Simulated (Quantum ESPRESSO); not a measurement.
**BIr in Quantum ESPRESSO: convergence with k mesh**

Input of the first run (k mesh 1 × 1 × 1); the others differ in this setting and in those tied to it:

pw.in

```
&CONTROL
  calculation = 'scf'
  prefix = 'pwscf'
  outdir = './tmp'
  pseudo_dir = './pseudo'
  tprnfor = .true.
  tstress = .true.
  disk_io = 'nowf'
/
&SYSTEM
  ibrav = 0
  nat = 2
  ntyp = 2
  ecutwfc = 82
  nbnd = 16
  occupations = 'smearing'
  smearing = 'fd'
  degauss = 0.00734986
/
&ELECTRONS
  conv_thr = 4d-10
  electron_maxstep = 120
  mixing_beta = 0.5
/
ATOMIC_SPECIES
B     10.8100 B.upf
Ir   192.2170 Ir.upf
CELL_PARAMETERS angstrom
   2.7359300000    0.0000000000    0.0000000000
   0.0000000000    2.7359300000    0.0000000000
   0.0000000000    0.0000000000    2.7359300000
ATOMIC_POSITIONS crystal
B      0.5052110000    0.4941180000    0.5268780000
Ir     0.0344140000    0.0270390000    0.0118380000
K_POINTS automatic
1 1 1 0 0 0
```

Potentials or basis: unnamed-code NC SR PBE.

Launch:

```console
$ OMP_NUM_THREADS=1 pw.x -in pw.in > pw.out
```

The cell isn't the ideal one: atoms moved at random, drawn with an rms of 0.15 Å.

The cell was built by a generator and needn't be a form met in nature.

Hardware: 1 thread of Arm Neoverse V1, with other jobs on the host.

Question: The values tried are 1 × 1 × 1, 2 × 2 × 2, 4 × 4 × 4, 5 × 5 × 5, 6 × 6 × 6, 7 × 7 × 7, 8 × 8 × 8, 10 × 10 × 10, 11 × 11 × 11, loosest first. From which on does the pressure stay within 0.1 GPa of the tightest run that finished?

Answer: From 10 × 10 × 10 on.

```
      k mesh  energy less the tightest run, at zero smearing (meV/atom)  pressure (GPa)  largest force (eV/Å)  gap on the mesh (eV)  SCF cycles  CPU time (s)  peak memory (GiB)
   1 × 1 × 1                                                    4211.86           94.90                13.206                     -          17           1.2               0.05
   2 × 2 × 2                                                     618.54           27.32                 0.320                 0.000           9           3.3               0.05
   4 × 4 × 4                                                      71.14            2.28                 0.178                 0.000           8            11               0.06
   5 × 5 × 5                                                      12.24            2.82                 0.203                 0.854           8            19               0.07
   6 × 6 × 6                                                     -24.78            1.00                 0.134                 0.000           8            34               0.09
   7 × 7 × 7                                                      13.07            2.19                 0.184                 0.000           8            51               0.11
   8 × 8 × 8                                                      -8.67            1.23                 0.199                 0.000           8            78               0.15
10 × 10 × 10                                                      -3.98            1.54                 0.192                 0.000           8           150               0.26
11 × 11 × 11                                                       0.00            1.53                 0.169                 0.000           8           200               0.32
```

Against the tightest run, the gap on the mesh stays within 0.01 eV from 6 × 6 × 6 on. Not settled before the last step: the energy (to 1 meV/atom), the largest force (to 0.005 eV/Å). Meshes of other sizes hit other points, so gaps and Fermi surfaces needn't settle smoothly. The tightest run that finished is the yardstick and may itself not be fully converged.

Spin-orbit coupling is left out, which matters for the levels of Ir.

Quantum ESPRESSO was version 7.5.
